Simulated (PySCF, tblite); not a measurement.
# C5H9BOSi: geometry, infrared bands and NMR shifts

What infrared bands and NMR shifts should C5H9BOSi (`Cc1ccoc1B[SiH3]`) show?

Computed with tblite 0.8.0 and PySCF 2.14.0, with density-fitted response routines of our own, on a single molecule in the gas phase. Atoms count from 0, in the outputs and in this text.

## (1) Starting geometry

17 atoms, charge 0, multiplicity 1; geometry from: force field or distance geometry start.

Bonds of the start (Å): C0–C1 1.49, C1–C2 1.37, C2–C3 1.39, C3–O4 1.32, O4–C5 1.31, C5–B6 1.57, B6–Si7 1.94, C5–C1 1.38, C0–H8 1.10, C0–H9 1.12, C0–H10 1.12, C2–H11 1.10, C3–H12 1.07, B6–H13 1.19, Si7–H14 1.46, Si7–H15 1.45, Si7–H16 1.48.

## (2) Relaxing the molecule with GFN2-xTB

The job: settings as JSON, then the geometry in Å.

```
{"job": {"kind": "relax", "xc": "GFN2-xTB", "basis": "xTB"}, "charge": 0, "multiplicity": 1}
C     -1.588000    -1.422800     0.321800
C     -1.159600    -0.002000     0.259800
C     -1.885000     1.084100    -0.151200
C     -1.047200     2.185400    -0.024600
O      0.118200     1.801000     0.459700
C      0.073500     0.506600     0.627300
B      1.223300    -0.416100     1.168500
Si     2.845800    -0.481400     0.105000
H     -0.819000    -2.104900     0.702800
H     -2.506400    -1.442600     0.965300
H     -1.856100    -1.727100    -0.722300
H     -2.917700     1.114200    -0.518200
H     -1.355000     3.183100    -0.262200
H      1.196200    -0.850500     2.279100
H      2.692300    -1.591400    -0.837300
H      4.048100    -0.621300     0.909400
H      2.929600     0.797600    -0.643400
```

The run is started by

```console
> OMP_NUM_THREADS=1 python probes_run.py task.json out
```

One launch serves the whole session: the jobs run in the order shown.

The log of the run:

```text
step      E/eV     max force
  0    -606.00173    2.976
  1    -606.22999    0.910
  2    -606.27515    0.695
  3    -606.34043    0.536
  4    -606.37190    0.481
  5    -606.40595    0.393
  6    -606.42400    0.366
  7    -606.43938    0.305
  8    -606.44826    0.270
  9    -606.45847    0.263
 10    -606.46944    0.284
 11    -606.47857    0.248
 12    -606.48482    0.196
 13    -606.48931    0.190
 14    -606.49380    0.207
 15    -606.49917    0.225
 16    -606.50513    0.225
 17    -606.51107    0.205
 18    -606.51690    0.184
 19    -606.52232    0.188
 20    -606.52722    0.170
 21    -606.53226    0.174
 22    -606.53775    0.203
 23    -606.54317    0.155
 24    -606.54788    0.169
 25    -606.55169    0.181
 26    -606.55532    0.169
 27    -606.55991    0.179
 28    -606.56617    0.277
 29    -606.57397    0.298
 30    -606.58239    0.232
 31    -606.59066    0.196
 32    -606.59579    0.413
 33    -606.60575    0.268
 34    -606.61718    0.264
 35    -606.63876    0.275
 36    -606.65412    0.352
 37    -606.67282    0.355
 38    -606.69105    0.281
 39    -606.70395    0.209
 40    -606.71397    0.228
 41    -606.72215    0.311
 42    -606.72639    0.219
 43    -606.73296    0.172
 44    -606.73632    0.133
 45    -606.74169    0.231
 46    -606.74756    0.207
 47    -606.75401    0.185
 48    -606.75915    0.180
 49    -606.76328    0.146
 50    -606.76648    0.125
 51    -606.76896    0.101
 52    -606.77058    0.105
 53    -606.77185    0.108
 54    -606.77318    0.106
 55    -606.77454    0.100
 56    -606.77581    0.077
 57    -606.77700    0.094
 58    -606.77816    0.090
 59    -606.77903    0.065
 60    -606.77956    0.064
 61    -606.77992    0.044
 62    -606.78040    0.053
 63    -606.78099    0.054
 64    -606.78160    0.064
 65    -606.78208    0.052
 66    -606.78244    0.045
 67    -606.78272    0.037
 68    -606.78295    0.035
 69    -606.78315    0.036
 70    -606.78334    0.035
 71    -606.78354    0.030
 72    -606.78370    0.024
 73    -606.78380    0.018
 74    -606.78386    0.022
 75    -606.78393    0.025
 76    -606.78403    0.025
 77    -606.78415    0.026
 78    -606.78425    0.026
 79    -606.78434    0.026
 80    -606.78443    0.023
 81    -606.78452    0.024
 82    -606.78463    0.029
 83    -606.78479    0.036
 84    -606.78499    0.039
 85    -606.78520    0.035
 86    -606.78534    0.023
 87    -606.78541    0.017
 88    -606.78547    0.017
 89    -606.78556    0.022
 90    -606.78569    0.030
 91    -606.78586    0.032
 92    -606.78599    0.027
 93    -606.78606    0.020
 94    -606.78610    0.014
 95    -606.78613    0.014
 96    -606.78617    0.012
 97    -606.78619    0.012
 98    -606.78621    0.010
 99    -606.78622    0.009
```

Hardware: 1 thread of Arm Neoverse N1, shared host.

Step by step: (not every step is listed)

```csv
step,energy from step 0 (eV),largest force (eV/Å)
0,0.0000,2.9763
1,-0.2283,0.9098
2,-0.2734,0.6953
3,-0.3387,0.5359
4,-0.3702,0.4812
5,-0.4042,0.3926
6,-0.4223,0.3656
7,-0.4377,0.3049
8,-0.4465,0.2698
16,-0.5034,0.2248
24,-0.5462,0.1691
32,-0.5941,0.4135
40,-0.7122,0.2282
48,-0.7574,0.1798
56,-0.7741,0.0770
64,-0.7799,0.0645
72,-0.7820,0.0239
80,-0.7827,0.0232
88,-0.7837,0.0169
94,-0.7844,0.0145
95,-0.7844,0.0144
96,-0.7844,0.0119
97,-0.7845,0.0116
98,-0.7845,0.0100
99,-0.7845,0.0086
```

Close pairs (by a distance rule), those that changed most:

```csv
bond,before (Å),after (Å),change (Å)
O4–C5,1.306,1.374,+0.068
C5–B6,1.570,1.517,-0.053
C1–C2,1.369,1.409,+0.040
C0–H9,1.122,1.088,-0.034
C0–H10,1.120,1.090,-0.030
C2–H11,1.096,1.072,-0.025
C2–C3,1.390,1.367,-0.022
Si7–H15,1.453,1.476,+0.022
```

The final coordinates are the input of the step that follows.

## (3) Harmonic vibrations with GFN2-xTB

The job: settings as JSON, then the geometry in Å.

```
{"job": {"kind": "ir", "xc": "GFN2-xTB", "basis": "xTB"}, "charge": 0, "multiplicity": 1}
C     -2.004293    -1.348843     0.696975
C     -1.311192    -0.082001     0.346363
C     -1.939036     1.130939    -0.000904
C     -0.929747     2.014493    -0.265312
O      0.256459     1.444453    -0.113264
C      0.063867     0.138676     0.267730
B      1.258702    -0.766301     0.504118
Si     3.087568    -0.128346     0.214507
H     -1.402191    -1.943395     1.378106
H     -2.968232    -1.138796     1.155133
H     -2.178612    -1.939040    -0.203274
H     -2.991901     1.325261    -0.044885
H     -0.952726     3.047080    -0.559070
H      1.031593    -1.860515     0.864105
H      3.804430    -0.904648    -0.815413
H      3.929196    -0.248918     1.420463
H      3.239117     1.271930    -0.205827
```

The log of the run:

```text
mode    cm-1     km/mol
  1      19.4      0.29
  2      28.4      0.00
  3      70.0      0.14
  4     104.5      0.03
  5     181.5      1.28
  6     228.3      0.31
  7     285.6      3.73
  8     387.8      7.75
  9     419.7     41.98
 10     466.0     47.33
 11     596.2      2.36
 12     617.7      4.24
 13     630.7      7.04
 14     689.8      3.16
 15     700.8      2.79
 16     777.8      0.80
 17     799.0      7.87
 18     812.9    267.01
 19     829.2    433.66
 20     836.7     28.90
 21     838.4    125.80
 22     879.9     12.13
 23     981.3     18.74
 24    1007.0     22.93
 25    1029.9     11.38
 26    1063.1      1.92
 27    1104.8     17.83
 28    1170.7      6.18
 29    1238.8     64.78
 30    1259.3     24.92
 31    1395.0     67.43
 32    1400.3     69.64
 33    1461.5      4.26
 34    1472.2      9.83
 35    1483.3      1.57
 36    1548.0    106.81
 37    2157.2    478.36
 38    2163.1    349.62
 39    2213.6    274.20
 40    2616.1    129.57
 41    2996.8     19.35
 42    3036.1     22.92
 43    3053.8     14.29
 44    3150.6      7.47
 45    3175.8     25.00
```

Which atoms move in the most intense modes:

```csv
cm⁻¹,km/mol,atoms
813,267.0,"H15 48 %, H14 47 %"
829,433.7,"H16 40 %, H14 27 %, H15 25 %"
838,125.8,"H16 49 %, H15 21 %, H14 20 %"
1548,106.8,"C1 35 %, C5 23 %, C2 19 %, C3 14 %"
2157,478.4,"H14 52 %, H15 44 %"
2163,349.6,"H15 52 %, H14 44 %"
2214,274.2,H16 95 %
2616,129.6,H13 92 %
```

## (4) Shielding tensors: PBE0/pcSseg-1

Same as in step 3 but for these lines:

```diff
@@ -1,2 +1,2 @@
-{"job": {"kind": "ir", "xc": "GFN2-xTB", "basis": "xTB"}, "charge": 0, "multiplicity": 1}
+{"job": {"kind": "nmr", "xc": "PBE0", "basis": "pcSseg-1"}, "charge": 0, "multiplicity": 1}
 C     -2.004293    -1.348843     0.696975
```

With the program's defaults for keys left out, this is: GIAO PBE0/pcSseg-1 NMR shielding, non-relativistic, gas phase.

The log of the run:

```text
coarse grid: 14808 points
cycle   1  E = -584.8497839916  dE =  1.167e+00  |g| = 4.596e-01  |ddm| = 3.810e+00
cycle   2  E = -584.8154661544  dE =  3.432e-02  |g| = 6.372e-01  |ddm| = 9.652e-01
cycle   3  E = -584.8980585174  dE = -8.259e-02  |g| = 1.307e-01  |ddm| = 5.895e-01
cycle   4  E = -584.9013739415  dE = -3.315e-03  |g| = 4.707e-02  |ddm| = 1.342e-01
cycle   5  E = -584.9018753302  dE = -5.014e-04  |g| = 1.577e-02  |ddm| = 5.845e-02
cycle   6  E = -584.9019359452  dE = -6.062e-05  |g| = 4.770e-03  |ddm| = 1.747e-02
cycle   7  E = -584.9019407834  dE = -4.838e-06  |g| = 1.658e-03  |ddm| = 4.912e-03
final grid: 138736 points
cycle   8  E = -584.9573881157  dE = -3.030e-05  |g| = 1.050e-02  |ddm| = 3.922e-02
cycle   9  E = -584.9573461313  dE =  4.198e-05  |g| = 1.796e-02  |ddm| = 2.001e-02
cycle  10  E = -584.9574092513  dE = -6.312e-05  |g| = 2.291e-03  |ddm| = 1.411e-02
cycle  11  E = -584.9574105773  dE = -1.326e-06  |g| = 2.910e-04  |ddm| = 2.493e-03
cycle  12  E = -584.9574105921  dE = -1.472e-08  |g| = 1.328e-04  |ddm| = 3.172e-04
cycle  13  E = -584.9574105964  dE = -4.331e-09  |g| = 2.114e-05  |ddm| = 1.393e-04
cycle  14  E = -584.9574105965  dE = -1.000e-10  |g| = 8.788e-06  |ddm| = 2.975e-05
converged SCF energy = -584.9574105965

GIAO shielding tensors (ppm)
atom      isotropic    diamagn.    paramagn.     s11        s22        s33       span
  0 C      172.016     245.084     -73.068    159.788    168.621    187.639     27.851
  1 C       32.768     264.090    -231.322    -43.351     -8.980    150.635    193.986
  2 C       64.692     255.207    -190.515    -20.101     66.616    147.562    167.663
  3 C       26.805     251.822    -225.017    -62.781     33.967    109.228    172.009
  4 O        3.042     399.734    -396.692   -164.815    -65.114    239.055    403.870
  5 C       10.589     255.444    -244.855    -84.292     21.161     94.897    179.189
  6 B       34.328     197.050    -162.722    -54.164     14.782    142.367    196.530
  7 Si     465.755     879.910    -414.154    439.351    466.091    491.824     52.473
  8 H       28.755      29.765      -1.010     23.418     28.379     34.469     11.051
  9 H       29.342      27.885       1.457     24.099     28.614     35.313     11.214
 10 H       29.167      28.583       0.584     25.706     26.169     35.625      9.919
 11 H       24.907      33.151      -8.244     22.949     24.666     27.106      4.157
 12 H       23.682      30.056      -6.375     20.930     24.476     25.639      4.708
 13 H       23.730      32.225      -8.496     16.184     25.423     29.583     13.400
 14 H       28.043      28.164      -0.121     25.009     25.999     33.121      8.112
 15 H       28.019      28.026      -0.007     24.935     26.030     33.093      8.158
 16 H       27.799      28.627      -0.828     23.524     27.317     32.557      9.033
```

Run time: 61 s. Hardware: 1 thread of Arm Neoverse N1, shared host; peak memory 0.84 GiB.

The references, computed at this level on geometries of the same kind, shield at (ppm): ¹H TMS 31.72, ¹³C TMS 186.9, ²⁹Si TMS 349.2, ¹⁷O H2O 336.1, ¹¹B BF3·OEt2 100.1. Their shielding less the atom's gives the shift. The references are single molecules in the gas phase, so shifts against H2O, NH3, PH3, H3PO4 or CFCl3 are not on the usual liquid scales and can be off by tens of ppm. Atoms listed in one row are averaged.

```csv
atoms,environment,σ (ppm),δ (ppm),δ scaled to CDCl3
C5,substituted aromatic carbon next to the ring oxygen,10.6,176.3,170.2
C3,aromatic CH next to the ring oxygen,26.8,160.1,154.4
C1,substituted aromatic carbon,32.8,154.2,148.5
C2,aromatic CH,64.7,122.2,117.4
C0,methyl carbon on an aromatic ring,172.0,14.9,12.6
H12,hydrogen on an aromatic CH next to the ring oxygen,23.68,8.04,7.68
H13,"hydrogen on a boron bonded to C, Si",23.73,7.99,–
H11,hydrogen on an aromatic CH,24.91,6.81,6.53
"H14, H15, H16",hydrogen on a silicon bonded to B,27.95,3.76,–
"H8, H9, H10",hydrogen on a methyl carbon on an aromatic ring,29.09,2.63,2.58
O4,aromatic ring oxygen,3.0,333.0,–
B6,"boron bonded to C, Si, H",34.3,65.7,–
Si7,"silicon bonded to B, 3 H",465.8,-116.6,–
```

The scaled column applies a straight-line fit of computed shieldings to shifts measured in CDCl3 (root-mean-square error 0.16 ppm for H, 1.9 ppm for C).

The run also stored atomic charges by several schemes (e):

```csv
atoms,Mulliken,IAO,Hirshfeld,ESP fit
C0,-0.11,-0.43,-0.11,-0.57
C1,-0.34,0.03,0.01,0.26
C2,-0.13,-0.24,-0.09,-0.41
C3,0.22,0.06,0.05,0.01
O4,-0.37,-0.21,-0.04,-0.17
C5,0.05,0.02,-0.04,0.06
B6,0.00,-0.20,0.03,0.02
Si7,0.31,0.43,0.21,0.26
```

Mayer bond orders: C0–C1 1.08, C1–C2 1.33, C2–C3 1.50, C3–O4 1.17, O4–C5 0.94, C5–B6 1.17, B6–Si7 0.93, C5–C1 1.40.

Ring of atoms C1, C2, C3, O4, C5: NICS(0) -9.3, NICS(1) -9.8, NICS(1)zz -24.1 ppm (means of both faces).

## (5) Results

| quantity | value |
| --- | --- |
| strongest single infrared mode (GFN2-xTB) | 2157 cm⁻¹, 478 km/mol |
| zero-point energy (GFN2-xTB) | 76.3 kcal/mol |
| ¹³C shifts against TMS (PBE0/pcSseg-1) | 176.3, 160.1, 154.2, 122.2, 14.9 ppm |
| ¹H shifts against TMS (PBE0/pcSseg-1, means over atoms taken as alike) | 8.04, 7.99, 6.81, 3.76, 2.63 ppm |
| ¹⁷O shifts against H2O (PBE0/pcSseg-1) | 333.0 ppm |
| ¹¹B shifts against BF3·OEt2 (PBE0/pcSseg-1) | 65.7 ppm |
| ²⁹Si shifts against TMS (PBE0/pcSseg-1) | -116.6 ppm |

The optimisation took 99 steps and gained 0.784 eV; among the close pairs (by a distance rule), O4–C5 changed most, from 1.306 to 1.374 Å. All 45 modes are real, so the xTB geometry is a minimum. The strongest single mode, at 2157 cm⁻¹, moves mainly H14 and H15. Unscaled tight-binding wavenumbers are off by several per cent, some by more. Its intensities can rank the bands wrongly. At PBE0/pcSseg-1: Shielding is most anisotropic at O4 (span 404 ppm, paramagnetic term -397 ppm). NICS(1)zz of -24 ppm above the planar ring from C1 marks a diatropic (aromatic) ring current.
